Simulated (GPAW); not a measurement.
LiTiB4:

```
Li Ti B
1.0
     3.02096    0.00000    0.00000
    -1.51048    2.61623    0.00000
     0.00000    0.00000    6.76085
Li Ti B
1 1 4
Direct
  0.00000 0.00000 0.50000
  0.00000 0.00000 0.00000
  0.33333 0.66667 0.76734
  0.66667 0.33333 0.76734
  0.33333 0.66667 0.23266
  0.66667 0.33333 0.23266
```

The cell was built by a generator and needn't be a form met in nature.

- Program: GPAW 26.7.0
- Task: relaxation of cell and atoms
- Functional: BLYP
- Potentials or basis: PAW data sets generated in the run's folder for this functional
- Cutoff: 800 eV
- Basis: pw
- k mesh: 7 × 7 × 3
- Occupations: fermi-dirac, width 0.05 eV
- Spin: no spin polarisation

At the start: pressure 3.7 GPa; volume 8.91 Å³/atom.

Question: How do energy, volume and symmetry change on relaxing?

Answer: Over 11 steps the energy falls by 3.2 meV/atom and the volume is 9.10 Å³/atom (+2.1 %); space group P6/mmm (No. 191, to 0.05 Å).

Step by step:
| step | energy change (eV) | largest force (eV/Å) | pressure (GPa) | volume (Å³) |
| --- | --- | --- | --- | --- |
| 1 | 0.0000 | 0.1684 | 3.67 | 53.43 |
| 2 | -0.0034 | 0.1421 | 3.29 | 53.51 |
| 3 | -0.0153 | 0.0314 | 0.69 | 54.07 |
| 4 | -0.0156 | 0.0364 | 0.57 | 54.11 |
| 5 | -0.0170 | 0.0470 | -0.03 | 54.34 |
| 6 | -0.0181 | 0.0368 | -0.38 | 54.53 |
| 7 | -0.0190 | 0.0102 | -0.44 | 54.66 |
| 8 | -0.0191 | 0.0051 | -0.29 | 54.65 |
| 9 | -0.0191 | 0.0109 | -0.16 | 54.62 |
| 10 | -0.0191 | 0.0140 | -0.01 | 54.59 |
| 11 | -0.0192 | 0.0119 | 0.10 | 54.57 |

Final structure:
```
Li Ti B
1.0
     3.03300    0.00000    0.00000
    -1.51650    2.62665    0.00000
     0.00000    0.00000    6.85029
Li Ti B
1 1 4
Cartesian
  0.0000 0.0000 3.4251
  0.0000 0.0000 0.0000
  0.0000 1.7511 5.2514
  1.5165 0.8756 5.2514
  0.0000 1.7511 1.5989
  1.5165 0.8756 1.5989
```

Caveat: the real-space grid changes only in steps as the cell moves.

Timing: the BLYP cell relaxation behind this (6 atoms in its input) needed 2.7 min on one thread of Arm Neoverse V2. The host was shared, so the time is rough.
